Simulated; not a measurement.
**InO₂ (doublet): inputs that go wrong at distance In1–O2 = 2.088 Å**

1 input is run for InO₂ (doublet) as typed; the log has to tell whether the result can be used and what must change.

The runs use an electronic-structure code, Gaussian basis; the settings change from run to run.

28 further runs of the same task are left out: 8 for a known fault of the program, 2 for a mislabelled method, 14 that didn't finish, 4 set aside as unsound or not needed.

**1. The geometry**

The geometry derives from a PBE0/def2-TZVP stationary point (not a proven minimum). One bond is set to the value named and the two fragments are kept rigid. No spin-orbit coupling is included. Elements past krypton take def2 core potentials.

3 atoms, charge 0, spin multiplicity 2.

Atoms are counted from 1 here; the program's logs count them from 0.

Bond lengths: In1–O2 2.088 Å, In1–O3 1.862 Å. Angles: O2–In1–O3 180.0°.

**2. Attempt 1**

in.yaml

```yaml
crystal:
  periodic: [false, false, false]
  atoms:
    - {symbol: In, position_ang: [0.000000, 0.000000, -0.075218]}
    - {symbol: O, position_ang: [0.000000, 0.000000, 2.012782]}
    - {symbol: O, position_ang: [0.000000, 0.000000, -1.937563]}
basis:
  gaussian: {orbitals: def2-SVP, fitting: {mean_field: def2-universal-jkfit}}
magnetization: {spin_polarized: false, initial_magnetization: 1}
correlation: {method: fic_mrcisd_q, electrons: valence, active_space: {window: {electrons: 3, orbitals: 3}, places: [1, 2]}}
```

Started as:

```
$ dft run in.yaml --threads 1 --pin off --events-out ev --progress --plain --max-ram 2393MiB
```

Log:

```text
Error: invalid value for `correlation.active_space`: name one of window, places and ras
```

It took 0.03 s on 1 thread of Intel Xeon Platinum 8375C at 2.90GHz, shared host.

What is wrong: The run was refused. The active space is defined twice. Fix: keep one definition.

**3. How the runs ended**

```csv
attempt,level,ended,cause,time
1,"MRCISD+Q(3,3)/def2-SVP",refused,the active space is defined twice,0.03 s
```

1 refused.
